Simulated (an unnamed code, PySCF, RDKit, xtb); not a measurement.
# C3H4B: from the formula to a structure

Only the formula C3H4B is given (odd number of electrons). Aim: find the structure of lowest free energy at 298.15 K, then its properties.

The funnel: GFN2-xTB relaxations, single points with a density functional, relaxations at B3LYP-D3(BJ)/def2-SVP, harmonic vibrations, and a last energy at a higher level. All values are calculated.

3 further runs of the same task are left out: 3 set aside as unsound or not needed.

## 1. Possible bonding patterns

All bonding patterns within simple valence rules are listed by program: one Lewis structure each, at most two rings and one unusual centre or charged pair. O–O, O–halogen and N–halogen bonds and N–N–N chains are not drawn. That gives 93 candidates, of which 3 could not be built in three dimensions.

c004 BCC#[C]; c014 [BH]C1=CC1; c025 [C+]#[B-][CH]C; c031 [B]=C=CC; c036 [BH3-][c+]1[c]c1; c053 [C]#C[BH2-][CH2+]; c054 [B]1[C@@H]2C[C@H]12; c057 [CH+]=[BH-][C]=C; c059 BC1=C[CH]1; c060 [BH]CC=[C]; c080 CC1=C[B]1; c084 B1C=[C]C1; c085 [CH+]1[B@@H-]2C[C]12; c086 [CH]=C1BC1; c101 [BH-]1=[C]C[CH+]1; c110 BC(=[C])[CH2]; c138 [CH][C@@H]1[B]C1; c141 [BH]C=C=C; c159 [CH]=C1[BH2-][CH+]1; c161 [CH2]B1C=C1; c163 [CH2]B=C=C; c187 [CH2+][BH-]1[C]=C1; c198 C#CB[CH2]; c202 [CH2]C1=[C+][BH2-]1; c234 [B]C([CH2])=C; c236 [B]CC=[CH]; c239 [CH2][C@@H]1[BH-]=[C+]1; c243 B=[C]C[CH]; c253 [BH2-]1[C]=C[CH+]1; c284 C#C[B]C; c287 B=CC=[CH]; c290 [BH]CC#C; c291 [CH2]C1=CB1; c296 BC1[C]=C1; c303 [BH2-]1[C]2C[C+]12; c318 [B]/C=[C]\C; c321 [B]C1[CH]C1; c335 [C]=C[B]C; c336 [BH2-]1C=[C][CH+]1; c349 [C]#CBC; and 50 more.

Candidates are built by distance geometry, with a force field where one applies, in up to four conformers (letters a to d). 7 starts with atoms placed at random are added, to find patterns that the rules miss.

## 2. Cheap relaxation of all starts

All 112 starts are relaxed the same way. One of them, c490 (atoms placed at random), in full:

start.xyz

```xyz
8
c490
C     -0.146410    -0.676020     0.760950
C     -1.027200    -0.530210     1.991930
C      0.980070     0.519840     2.131330
B      0.735120     0.557460    -0.779640
H     -0.277560     0.654320     2.004190
H     -0.528820    -1.540160     1.078680
H      0.402430     0.701790     0.134890
H     -0.181590    -1.374090    -0.223330
```

Started as:

```bash
xtb start.xyz --gfn 2 --opt --uhf 1
```

What it wrote, shortened:

```text
* xtb version 6.7.1
[...]
          :  # basis functions                  20          :
[...]
          :  # electrons                        19          :
[...]
          :  Hamiltonian                  GFN2-xTB          :
[...]
          :  net charge                          0          :
          :  unpaired electrons                  1          :
[...]
   *** convergence criteria satisfied after 23 iterations ***
[...]
   *** GEOMETRY OPTIMIZATION CONVERGED AFTER 32 ITERATIONS ***
[...]
   *** convergence criteria satisfied after 3 iterations ***
[...]
         ::                     SUMMARY                     ::
         :::::::::::::::::::::::::::::::::::::::::::::::::::::
         :: total energy              -9.530134500190 Eh    ::
         :: gradient norm              0.000679555498 Eh/a0 ::
         :: HOMO-LUMO gap              1.601853599581 eV    ::
         ::.................................................::
         :: SCC energy                -9.713256366265 Eh    ::
         :: -> isotropic ES            0.024110463755 Eh    ::
         :: -> anisotropic ES          0.004080826733 Eh    ::
         :: -> anisotropic XC          0.008649961240 Eh    ::
         :: -> dispersion             -0.003429272307 Eh    ::
         :: repulsion energy           0.183121866075 Eh    ::
         :: add. restraining           0.000000000000 Eh    ::
         :: total charge              -0.000000000000 e     ::
         :::::::::::::::::::::::::::::::::::::::::::::::::::::
[...]
        10        1.0000           -0.3073096              -8.3623 (HOMO)
        11                         -0.2484425              -6.7605 (LUMO)
[...]
          | TOTAL ENERGY               -9.530134500190 Eh   |
          | GRADIENT NORM               0.000679555498 Eh/α |
          | HOMO-LUMO GAP               1.601853599581 eV   |
           -------------------------------------------------
[...]
```

## 3. Distinct minima at GFN2-xTB

110 of the 112 relaxations converged; 53 ended on a minimum already found. 57 distinct structures remain, the lowest 22 here:

```tsv
label	start	SMILES after	spin	energy (kcal/mol)	note
c110a	drawn	BC#C[CH2]	doublet	0.0	bonds changed
c722a	drawn	BC#C[CH2]	doublet	0.3	
c789a	drawn	[BH2][CH][C][CH] ‡	doublet	5.2	bonds changed
c057b	drawn and random	[CH2]C1=CB1	doublet	9.9	bonds changed
c447b	drawn	[BH]1[CH][CH][CH]1 ‡	doublet	10.6	bonds changed
c843a	drawn	[BH]C#CC	doublet	13.2	
c817a	drawn and random	B=C=C[CH2]	doublet	13.6	
c187a	drawn	C#CB[CH2]	doublet	18.9	bonds changed
c490	random and drawn	BC1=C[CH]1	doublet	20.5	
c084a	drawn	[CH+]1[B@@H-]2C[C]12	doublet	20.7	bonds changed
c057a	drawn	[CH2]B=C=C	doublet	22.5	bonds changed
c994a	drawn	[BH]12[CH]3[CH]1[CH]23 ‡	doublet	24.0	bonds changed
c284a	drawn	C#C[B]C	doublet	24.2	
c138a	drawn	[CH]1B2CC12	doublet	25.0	bonds changed
c380a	drawn	CC1=[C]B1	doublet	25.3	
c243b	drawn	[BH]C1=CC1	doublet	26.5	bonds changed
c336a	drawn	[CH]1[BH2]2[CH][C]12 ‡	doublet	26.8	bonds changed
c161a	drawn	[CH2]B1C=C1	doublet	27.2	
c419a	drawn	B1[C]2C[C@H]12	doublet	29.1	bonds changed
c613a	drawn	CC1=C[B]1	doublet	30.4	bonds changed
c837a	drawn	[CH]=BC=C	doublet	33.2	bonds changed
c054a	drawn	[B]1[C@@H]2C[C@H]12	doublet	34.3
```

‡ marks the bonded skeleton alone, with all bonds drawn single: no Lewis structure was assigned that passes a check against the bond lengths.

GFN2-xTB has no spin polarisation, so it can't rank spin states and is rough for open shells.

## 4. Second filter: single points

A choice of the minima (the low ones first, few conformers of a pattern, up to a cap) and the lowest that fell apart get a single point at r2SCAN-D4/def2-SVP on the tight-binding geometry, and one at HF/STO-3G for comparison. Within 40 kcal/mol but not screened, among others: c336a, c161a, c419a, c613a, c837a, c054a, c335b, c752a, c086a, c555a and 3 more. The first, c110a:

input.yaml

```yaml
crystal:
  periodic: [false, false, false]
  atoms:
    - {symbol: C, position_ang: [-1.826380, -0.613073, -0.084349]}
    - {symbol: C, position_ang: [-0.817261, -0.145230, -0.637458]}
    - {symbol: C, position_ang: [-2.916099, -1.117284, 0.501889]}
    - {symbol: B, position_ang: [0.379759, 0.411895, -1.288669]}
    - {symbol: H, position_ang: [0.391080, 0.568115, -2.450308]}
    - {symbol: H, position_ang: [1.316515, 0.696551, -0.644046]}
    - {symbol: H, position_ang: [-3.502699, -1.881424, 0.020455]}
    - {symbol: H, position_ang: [-3.235069, -0.775860, 1.472216]}
basis:
  gaussian: {orbitals: def2-SVP}
total_charge: 0
magnetization: {spin_polarized: true, initial_magnetization: 1}
hamiltonian: {xc: {name: r2SCAN}, dispersion: d4}
scf: {lower_state_search: off}
```

Started as:

```bash
dft run input.yaml --threads 1 --pin off --max-ram 2610MiB --events-out events.jsonl --progress --plain --runs-dir runs
```

What it wrote, shortened:

```text
Warning: RAYON_NUM_THREADS=1 ignored (pool sized by the plan → 1); use --threads N
Functional definition: r2SCAN
  name "r2SCAN"
[...]
860 factors; their error is unknown
[...]
mean field -3843.79136468 eV, -141.2567272366 hartree, gradient 7.0e-6 eV, S^2 0.777942; 0 other end points of the search recorded, 0 dependent functions left out
reference -3843.79137514 eV, -141.2567276209 hartree; 14, 13 occupied and 62, 63 virtual orbitals, 860 factors
Total energy: -3843.81955163 eV, -141.2577630879 hartree
Checks for a lower state left out: stability, starts, cluster_reference, orbital_swaps, neighbouring_geometries, increment
```

Run time: 3.6 s. Hardware: 1 thread of Intel Xeon Platinum 8175M at 2.50GHz (Skylake/Cascade Lake), shared host.

Relative energies in kcal/mol, each column from its lowest structure that stays in one piece:

```tsv
label	SMILES	spin	GFN2-xTB	HF/STO-3G	r2SCAN-D4/def2-SVP
c447b	[BH]1[CH][CH][CH]1 ‡	doublet	10.6	0.0	0.0
c057b	[CH2]C1=CB1	doublet	9.9	11.1	2.6
c110a	BC#C[CH2]	doublet	0.0	8.7	6.0
c722a	BC#C[CH2]	doublet	0.3	9.0	6.4
c084a	[CH+]1[B@@H-]2C[C]12	doublet	20.7	20.4	9.2
c138a	[CH]1B2CC12	doublet	25.0	28.9	9.5
c187a	C#CB[CH2]	doublet	18.9	13.1	10.6
c380a	CC1=[C]B1	doublet	25.3	18.9	11.1
c057a	[CH2]B=C=C	doublet	22.5	33.0	11.6
c284a	C#C[B]C	doublet	24.2	25.1	11.9
c789a	[BH2][CH][C][CH] ‡	doublet	5.2	15.5	15.0
c817a	B=C=C[CH2]	doublet	13.6	34.5	17.1
c843a	[BH]C#CC	doublet	13.2	32.8	17.4
c490	BC1=C[CH]1	doublet	20.5	43.4	24.2
c994a	[BH]12[CH]3[CH]1[CH]23 ‡	doublet	24.0	56.0	28.5
c243b	[BH]C1=CC1	doublet	26.5	55.2	35.2
c243a	[B][C]1[C][CH2]1.[H][H] ‡	doublet	129.9	192.4	139.4
```

‡ marks the bonded skeleton alone, with all bonds drawn single: no Lewis structure was assigned that passes a check against the bond lengths.

Measured from c447b, GFN2-xTB misplaces c789a by 20 kcal/mol against r2SCAN-D4/def2-SVP, so minima dropped on its energies alone could hide the lowest isomer.

## 5. Refinement at B3LYP-D3(BJ)/def2-SVP

6 candidates are relaxed at B3LYP-D3(BJ)/def2-SVP (chosen among the lowest in one piece). The first, c447b:

input.yaml

```yaml
crystal:
  periodic: [false, false, false]
  atoms:
    - symbol: C
      position_ang: [-1.271846, -0.404801, 0.714768]
    - symbol: C
      position_ang: [-1.353761, -1.209700, -0.428523]
    - symbol: C
      position_ang: [-1.710196, -0.245192, -1.378974]
    - symbol: B
      position_ang: [-1.107149, 0.711690, -0.333644]
    - symbol: H
      position_ang: [-1.103930, -0.690005, 1.734750]
    - symbol: H
      position_ang: [-1.101302, -2.254486, -0.560768]
    - symbol: H
      position_ang: [-0.398671, 1.630724, -0.411414]
    - symbol: H
      position_ang: [-1.970910, -0.374520, -2.410999]
basis:
  gaussian: {orbitals: def2-SVP}
magnetization: {spin_polarized: true, initial_magnetization: 1}
hamiltonian: {xc: {name: B3LYP}, dispersion: d3bj}
relax: {f_tol: 0.003}
```

Started as:

```bash
dft run input.yaml --threads 1 --pin off --max-ram 2610MiB --events-out events.jsonl --progress --plain --runs-dir runs
```

What it wrote, shortened:

```text
Warning: RAYON_NUM_THREADS=1 ignored (pool sized by the plan → 1); use --threads N
[...]
Functional definition: B3LYP
  name "B3LYP"
[...]
884 factors; integrals over basis functions are off by at most 3.3e-4 eV
[...]
mean field -3846.62624183 eV, -141.3609070502 hartree, gradient 3.7e-5 eV, S^2 0.770493; 0 other end points of the search recorded, 0 dependent functions left out
[...]
Atom 3 at    -1.111469     0.705643    -0.333022 Å, force    -0.000813     0.001587     0.000298 eV/Å
Atom 4 at    -1.032209    -0.690369     1.761224 Å, force     0.000078     0.000203     0.000062 eV/Å
Atom 5 at    -1.151061    -2.288964    -0.552880 Å, force     0.000577     0.000204    -0.000116 eV/Å
Atom 6 at    -0.424908     1.692317    -0.401458 Å, force     0.000084    -0.000699    -0.000068 eV/Å
Atom 7 at    -1.915923    -0.368494    -2.463769 Å, force     0.000054     0.000225    -0.000049 eV/Å
Dipole moment:     0.041253    -0.267971    -0.029044 e Å
```

It took 50 s on 1 thread of Intel Xeon Platinum 8175M at 2.50GHz (Skylake/Cascade Lake), shared host.

Energy change by step (eV): 0.0000, -0.0673, -0.0714, -0.0747, -0.0747, -0.0748, -0.0748, -0.0749, -0.0749, -0.0749, -0.0749.

After the run. Bond lengths: C1–C2 1.416 Å, C2–C3 1.416 Å, C1–B4 1.555 Å, C3–B4 1.555 Å, C1–H5 1.089 Å, C2–H6 1.102 Å, B4–H7 1.204 Å, C3–H8 1.089 Å. Some angles: C1–C2–C3 101.1°, C2–C1–B4 81.9°, C2–C3–B4 81.9°, C1–B4–C3 89.3°, C1–C2–H6 129.1°, C3–C2–H6 129.1°, C2–C1–H5 130.0°, B4–C1–H5 143.9°, C2–C3–H8 130.0°, B4–C3–H8 143.9°.

## 6. The relaxed candidates

```tsv
label	spin	r2SCAN-D4/def2-SVP (kcal/mol)	B3LYP-D3(BJ)/def2-SVP, relaxed (kcal/mol)	time	note
c057b	doublet	2.6	0.0	51 s	
c447b	doublet	0.0	0.4	50 s	
c110a	doublet	6.0	2.3	45 s	
c722a	doublet	6.4	2.3	57 s	same minimum as c110a
c084a	doublet	9.2	10.4	42 s	
c138a	doublet	9.5	13.0	38 s
```

c057b: Bond lengths: C1–C2 1.379 Å, C2–C3 1.410 Å, C1–B4 1.476 Å, C2–B4 1.495 Å, C1–H5 1.092 Å, B4–H6 1.193 Å, C3–H7 1.096 Å, C3–H8 1.094 Å. Some angles: C1–C2–C3 140.7°, C1–C2–B4 61.7°, C3–C2–B4 157.6°, C2–C1–B4 63.0°, C1–B4–C2 55.3°, C2–C1–H5 138.7°, B4–C1–H5 158.3°, C2–C3–H7 121.2°, C2–C3–H8 121.0°, C1–B4–H6 152.2°.

c447b: Bond lengths: C1–C2 1.416 Å, C2–C3 1.416 Å, C1–B4 1.555 Å, C3–B4 1.555 Å, C1–H5 1.089 Å, C2–H6 1.102 Å, B4–H7 1.204 Å, C3–H8 1.089 Å. Some angles: C1–C2–C3 101.1°, C2–C1–B4 81.9°, C2–C3–B4 81.9°, C1–B4–C3 89.3°, C1–C2–H6 129.1°, C3–C2–H6 129.1°, C2–C1–H5 130.0°, B4–C1–H5 143.9°, C2–C3–H8 130.0°, B4–C3–H8 143.9°.

c110a: Bond lengths: C1–C2 1.251 Å, C1–C3 1.356 Å, C2–B4 1.492 Å, B4–H5 1.207 Å, B4–H6 1.207 Å, C3–H7 1.095 Å, C3–H8 1.095 Å. Angles: C1–C2–B4 180.0°, C2–C1–C3 180.0°, C1–C3–H7 121.1°, C1–C3–H8 121.1°, C2–B4–H5 120.2°, C2–B4–H6 120.2°, H7–C3–H8 117.9°, H5–B4–H6 119.6°.

c722a: Bond lengths: C1–C2 1.251 Å, C2–C3 1.356 Å, C1–B4 1.492 Å, B4–H5 1.207 Å, B4–H6 1.207 Å, C3–H7 1.095 Å, C3–H8 1.095 Å. Angles: C1–C2–C3 180.0°, C2–C1–B4 179.9°, C2–C3–H7 121.1°, C2–C3–H8 121.1°, C1–B4–H5 120.2°, C1–B4–H6 120.2°, H7–C3–H8 117.9°, H5–B4–H6 119.6°.

## 7. Are they minima? Harmonic frequencies

The lowest few in one piece go on as finalists (c084a, c138a drop out). Harmonic vibrations at B3LYP-D3(BJ)/def2-SVP test each finalist and give the zero-point energy and the thermal terms. The first, c057b:

input.yaml

```yaml
crystal:
  periodic: [false, false, false]
  atoms:
    - {symbol: C, position_ang: [-0.976920, -0.416513, 0.849055]}
    - {symbol: C, position_ang: [-1.267145, -0.383742, -0.498464]}
    - {symbol: C, position_ang: [-2.034532, 0.342262, -1.432244]}
    - {symbol: B, position_ang: [-0.326459, -1.432983, -0.000547]}
    - {symbol: H, position_ang: [-1.238165, 0.130527, 1.757677]}
    - {symbol: H, position_ang: [0.393941, -2.369647, -0.161702]}
    - {symbol: H, position_ang: [-2.657595, 1.187786, -1.120742]}
    - {symbol: H, position_ang: [-2.027524, 0.078625, -2.493486]}
basis:
  gaussian:
    orbitals: def2-SVP
magnetization:
  spin_polarized: true
  initial_magnetization: 1
hamiltonian:
  xc: {name: B3LYP}
  dispersion: d3bj
scf:
  lower_state_search: "off"
phonons: {}
```

Started as:

```bash
dft run input.yaml --threads 1 --pin off --max-ram 2610MiB --events-out events.jsonl --progress --plain --runs-dir runs
```

What it wrote, shortened:

```text
Warning: RAYON_NUM_THREADS=1 ignored (pool sized by the plan → 1); use --threads N
[... 2 set-up lines as earlier in the session ...]
[...]
879 factors; integrals over basis functions are off by at most 3.6e-4 eV
[...]
mean field -3846.72565116 eV, -141.3645602757 hartree, gradient 6.7e-6 eV, S^2 0.761767; 0 other end points of the search recorded, 0 dependent functions left out
[...]
Atom 6 at    -2.657595     1.187786    -1.120742 Å, force     0.000421     0.000602     0.000003 eV/Å
Atom 7 at    -2.027524     0.078625    -2.493486 Å, force    -0.000142     0.000281    -0.000102 eV/Å
Dipole moment:    -0.190735     0.226912    -0.042118 e Å
Vibrations: 189.53 331.52 385.01 722.57 741.66 795.53 870.93 890.61 941.93 1032.00 1215.74 1265.98 1453.18 1584.91 2718.87 3122.44 3206.27 3233.60 cm⁻¹, zero-point energy 1.531347 eV
Checks for a lower state left out: stability, starts, cluster_reference, orbital_swaps, neighbouring_geometries, increment
```

It took 2.3 min on 1 thread of Intel Xeon Platinum 8175M at 2.50GHz (Skylake/Cascade Lake), shared host.

## 8. Thermal terms of the finalists

At 298.15 K and 1 atm, ideal gas, rigid rotor and harmonic oscillator:

```tsv
label	SMILES	spin	point group	lowest mode (cm⁻¹)	zero-point (kcal/mol)	G − E (kcal/mol)
c057b	[CH2]C1=CB1	doublet	Cs	190	35.3	18.5
c447b	[BH]1[CH][CH][CH]1 ‡	doublet	Cs	220	35.8	19.3
c110a	BC#C[CH2]	doublet	C2	189	33.5	16.5
```

Chiral structures get −RT ln 2 for their mirror image.

‡ marks the bonded skeleton alone, with all bonds drawn single: no Lewis structure was assigned that passes a check against the bond lengths.

## 9. The final energy

Each finalist gets a single point at CCSD(T)/def2-SVP + MP2/def2-TZVPP - MP2/def2-SVP.

c057b, CCSD(T)/def2-SVP:

input.yaml

```yaml
crystal:
  periodic: [false, false, false]
  atoms:
    - symbol: C
      position_ang: [-0.976920, -0.416513, 0.849055]
    - symbol: C
      position_ang: [-1.267145, -0.383742, -0.498464]
    - symbol: C
      position_ang: [-2.034532, 0.342262, -1.432244]
    - symbol: B
      position_ang: [-0.326459, -1.432983, -0.000547]
    - symbol: H
      position_ang: [-1.238165, 0.130527, 1.757677]
    - symbol: H
      position_ang: [0.393941, -2.369647, -0.161702]
    - symbol: H
      position_ang: [-2.657595, 1.187786, -1.120742]
    - symbol: H
      position_ang: [-2.027524, 0.078625, -2.493486]
basis:
  gaussian:
    orbitals: def2-SVP
magnetization:
  spin_polarized: true
  initial_magnetization: 1
scf:
  omitted_lower_state_checks: [cluster_reference]
correlation:
  method: ccsd_t
  frozen_orbitals: {B: 1, C: 1, H: 0}
```

Started as:

```bash
dft run input.yaml --threads 1 --pin off --max-ram 2610MiB --events-out events.jsonl --progress --plain --runs-dir runs
```

What it wrote, shortened:

```text
Warning: RAYON_NUM_THREADS=1 ignored (pool sized by the plan → 1); use --threads N
Functional definition: HF
  name "HF"
[...]
790 factors; integrals over basis functions are off by at most 1.3e-3 eV
[...]
mean field -3821.12459092 eV, -140.4237386650 hartree, gradient 2.9e-6 eV, S^2 0.827936; 0 other end points of the search recorded, 0 dependent functions left out
4 core orbitals not correlated: weight in the atoms' cores, before any rotation towards them, 1.000 or more for the frozen orbitals, at most 0.000 for the correlated occupied ones
reference -3821.12459092 eV, -140.4237386650 hartree; 10, 9 occupied and 62, 63 virtual orbitals, 790 factors
second order -11.90476399 eV of doubles, -0.00000000 eV of singles
cycle   1  -12.55921804 eV  change   -6.5e-1 eV  update   8.6e-2
[...]
cycle  11  -13.04418491 eV  change   -9.3e-6 eV  update   1.3e-5
perturbative correction -0.49960764 eV, -0.0183602422 hartree
Total energy: -3834.66838347 eV, -140.9214638611 hartree
Checks for a lower state left out: cluster_reference
```

Wall time 11 s (1 thread of Intel Xeon Platinum 8175M at 2.50GHz (Skylake/Cascade Lake), shared host).

## 10. c057b at MP2/def2-TZVPP

input.yaml

```yaml
crystal:
  periodic: [false, false, false]
  atoms:
    - {symbol: C, position_ang: [-0.976920, -0.416513, 0.849055]}
    - {symbol: C, position_ang: [-1.267145, -0.383742, -0.498464]}
    - {symbol: C, position_ang: [-2.034532, 0.342262, -1.432244]}
    - {symbol: B, position_ang: [-0.326459, -1.432983, -0.000547]}
    - {symbol: H, position_ang: [-1.238165, 0.130527, 1.757677]}
    - {symbol: H, position_ang: [0.393941, -2.369647, -0.161702]}
    - {symbol: H, position_ang: [-2.657595, 1.187786, -1.120742]}
    - {symbol: H, position_ang: [-2.027524, 0.078625, -2.493486]}
basis:
  gaussian: {orbitals: def2-TZVPP}
magnetization: {spin_polarized: true, initial_magnetization: 1}
correlation: {method: mp2, frozen_orbitals: {B: 1, C: 1, H: 0}}
```

Started as:

```bash
dft run input.yaml --threads 1 --pin off --max-ram 2610MiB --events-out events.jsonl --progress --plain --runs-dir runs
```

What it wrote, shortened:

```text
Warning: RAYON_NUM_THREADS=1 ignored (pool sized by the plan → 1); use --threads N
[... 2 set-up lines as earlier in the session ...]
[...]
1067 factors; integrals over basis functions are off by at most 1.6e-3 eV
[...]
mean field -3825.26575777 eV, -140.5759237397 hartree, gradient 9.4e-6 eV, S^2 0.827480; 0 other end points of the search recorded, 0 dependent functions left out
4 core orbitals not correlated: weight in the atoms' cores, before any rotation towards them, 1.000 or more for the frozen orbitals, at most 0.000 for the correlated occupied ones
reference -3825.26575777 eV, -140.5759237397 hartree; 10, 9 occupied and 166, 167 virtual orbitals, 1067 factors
second order -14.48873933 eV of doubles, -0.00000000 eV of singles
Total energy: -3839.75449710 eV, -141.1083750892 hartree
```

It took 5.7 s on 1 thread of Intel Xeon Platinum 8175M at 2.50GHz (Skylake/Cascade Lake), shared host.

## 11. c447b at CCSD(T)/def2-SVP

input.yaml

```yaml
crystal:
  periodic: [false, false, false]
  atoms:
    - {symbol: C, position_ang: [-1.270629, -0.413425, 0.735237]}
    - {symbol: C, position_ang: [-1.394444, -1.222200, -0.420705]}
    - {symbol: C, position_ang: [-1.717123, -0.250797, -1.399430]}
    - {symbol: B, position_ang: [-1.111469, 0.705643, -0.333022]}
    - {symbol: H, position_ang: [-1.032209, -0.690369, 1.761224]}
    - {symbol: H, position_ang: [-1.151061, -2.288964, -0.552880]}
    - {symbol: H, position_ang: [-0.424908, 1.692317, -0.401458]}
    - {symbol: H, position_ang: [-1.915923, -0.368494, -2.463769]}
basis:
  gaussian:
    orbitals: def2-SVP
magnetization:
  spin_polarized: true
  initial_magnetization: 1
correlation:
  method: ccsd_t
  frozen_orbitals: {B: 1, C: 1, H: 0}
scf:
  omitted_lower_state_checks: [cluster_reference]
```

Started as:

```bash
dft run input.yaml --threads 1 --pin off --max-ram 2610MiB --events-out events.jsonl --progress --plain --runs-dir runs
```

What it wrote, shortened:

```text
Warning: RAYON_NUM_THREADS=1 ignored (pool sized by the plan → 1); use --threads N
[... 2 set-up lines as earlier in the session ...]
[...]
790 factors; integrals over basis functions are off by at most 1.5e-3 eV
[...]
mean field -3821.10374334 eV, -140.4229725307 hartree, gradient 2.8e-6 eV, S^2 0.911227; 0 other end points of the search recorded, 0 dependent functions left out
4 core orbitals not correlated: weight in the atoms' cores, before any rotation towards them, 1.000 or more for the frozen orbitals, at most 0.000 for the correlated occupied ones
reference -3821.10374334 eV, -140.4229725307 hartree; 10, 9 occupied and 62, 63 virtual orbitals, 790 factors
second order -11.85868811 eV of doubles, -0.00000000 eV of singles
cycle   1  -12.56290156 eV  change   -7.0e-1 eV  update   9.5e-2
[...]
cycle  10  -13.12633845 eV  change   -1.1e-5 eV  update   2.2e-5
perturbative correction -0.51898510 eV, -0.0190723507 hartree
Total energy: -3834.74906689 eV, -140.9244289220 hartree
Checks for a lower state left out: cluster_reference
```

It took 7.5 s on 1 thread of Intel Xeon Platinum 8175M at 2.50GHz (Skylake/Cascade Lake), shared host.

(Part 1 of 2 ends here.)
